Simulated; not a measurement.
# UHSE06/STO-3G run of MgBr (SMILES [Mg][Br])

What is the electronic atomisation energy of MgBr at UHSE06/STO-3G? 

Program for the calculation: unnamed code.

44 further runs of the same task are left out: 10 that didn't finish, 34 set aside as unsound or not needed.

## Step 1: The system as given

MgBr: 2 atoms, total charge 0, spin state doublet. As SMILES, `[Mg][Br]`. The shape is that of a PBE0-D4/def2-TZVP optimisation.

Bond lengths: Mg1–Br2 2.369 Å.

## Step 2: The energy at UHSE06/STO-3G

input.yaml reads:

```yaml
crystal:
  periodic: [false, false, false]
  atoms:
    - {symbol: Mg, position_ang: [-0.994600, 0.306400, -0.519100]}
    - {symbol: Br, position_ang: [1.024100, -0.366500, 0.523200]}
basis:
  gaussian:
    orbitals: STO-3G
magnetization:
  spin_polarized: true
  initial_magnetization: 1
hamiltonian:
  xc: hse06
accuracy: high
```

The run is started by

```
$ dft run input.yaml --threads 1 --pin off --max-ram 2610MiB --events-out events.jsonl --progress --plain --runs-dir runs
```

What it wrote:

```text
Warning: RAYON_NUM_THREADS=1 ignored (pool sized by the plan → 1); use --threads N
Functional definition: HSE06
  name "HSE06"
  parameter a = 0.25
  parameter omega = 0.11/bohr
  exchange = pbe_x - a*pbe_x_sr(omega) + a*exact_x_sr(omega)
  correlation = pbe_c
360 factors; integrals over basis functions are off by at most 6.0e-9 eV
49 factors; integrals over basis functions are off by at most 2.1e-9 eV
mean field evaluation 1: about -74646.1948 eV, gradient 9.8e0 eV
mean field evaluation 2: about -74646.6606 eV, gradient 7.9e0 eV
mean field evaluation 4: about -74647.2312 eV, gradient 3.9e-1 eV
mean field evaluation 8: about -74647.3171 eV, gradient 1.6e-2 eV
mean field evaluation 16: about -74647.3171 eV, gradient 8.2e-9 eV
mean field -74647.31706543 eV, -2743.2383043859 hartree, gradient 8.3e-9 eV, S^2 0.750783; 0 other end points of the search recorded, 0 dependent functions left out
reference -74647.31706708 eV, -2743.2383044465 hartree; 24, 23 occupied and 3, 4 virtual orbitals, 360 factors
Total energy: -74647.31706708 eV, -2743.2383044465 hartree
```

Wall time 3.3 s (1 thread of Arm Neoverse V1, shared host); peak memory 0.13 GiB.

## Step 3: The Br atom

molecule.yaml reads:

```yaml
crystal:
  periodic: [false, false, false]
  atoms:
    - {symbol: Br, position_ang: [0.000000, 0.000000, 0.000000]}
basis:
  gaussian: {orbitals: STO-3G}
magnetization: {spin_polarized: true, initial_magnetization: 1}
accuracy: high
hamiltonian: {xc: {name: HSE06}}
```

The run is started by

```
$ dft run molecule.yaml --threads 1 --pin off --max-ram 2610MiB --events-out events.jsonl --progress --plain --runs-dir runs
```

What it wrote:

```text
Warning: RAYON_NUM_THREADS=1 ignored (pool sized by the plan → 1); use --threads N
[... 6 set-up lines as earlier in the session ...]
139 factors; integrals over basis functions are off by at most 4.2e-9 eV
26 factors; integrals over basis functions are off by at most 2.3e-10 eV
mean field evaluation 1: about -69272.8129 eV, gradient 1.8e-1 eV
mean field evaluation 2: about -69272.8130 eV, gradient 2.5e-3 eV
mean field evaluation 4: about -69272.8171 eV, gradient 1.6e-6 eV
mean field evaluation 8: about -69272.8171 eV, gradient 8.2e-11 eV
mean field -69272.81708770 eV, -2545.7290731710 hartree, gradient 8.2e-11 eV, S^2 0.750000; 0 other end points of the search recorded, 0 dependent functions left out
reference -69272.81708857 eV, -2545.7290732032 hartree; 18, 17 occupied and 0, 1 virtual orbitals, 139 factors
Total energy: -69272.81708857 eV, -2545.7290732032 hartree
```

It took 0.79 s on 1 thread of Arm Neoverse V1, shared host; peak memory 0.092 GiB.

## Step 4: The Mg atom, same level

in.yaml reads:

```yaml
crystal:
  periodic: [false, false, false]
  atoms:
    - {symbol: Mg, position_ang: [0.000000, 0.000000, 0.000000]}
basis:
  gaussian:
    orbitals: STO-3G
hamiltonian:
  xc: hse06
accuracy: high
```

Run the same way, it converges to -197.34228 Eh (log not shown).

## Step 5: Summary of results

At UHSE06/STO-3G:

| quantity | value |
| --- | --- |
| molecule: total energy | -2743.23830 Eh |
| molecule: ⟨S²⟩ | 0.751 |
| Br atom: total energy | -2545.72907 Eh |
| Br atom: ⟨S²⟩ | 0.750 |
| Mg atom: total energy | -197.34228 Eh |
| electronic atomisation energy | 4.543 eV |

Taking the molecule apart into free atoms costs 4.54 eV (438 kJ/mol), before zero-point energy and without spin-orbit coupling. In a minimal basis such a difference can be off by several eV, whatever the method.
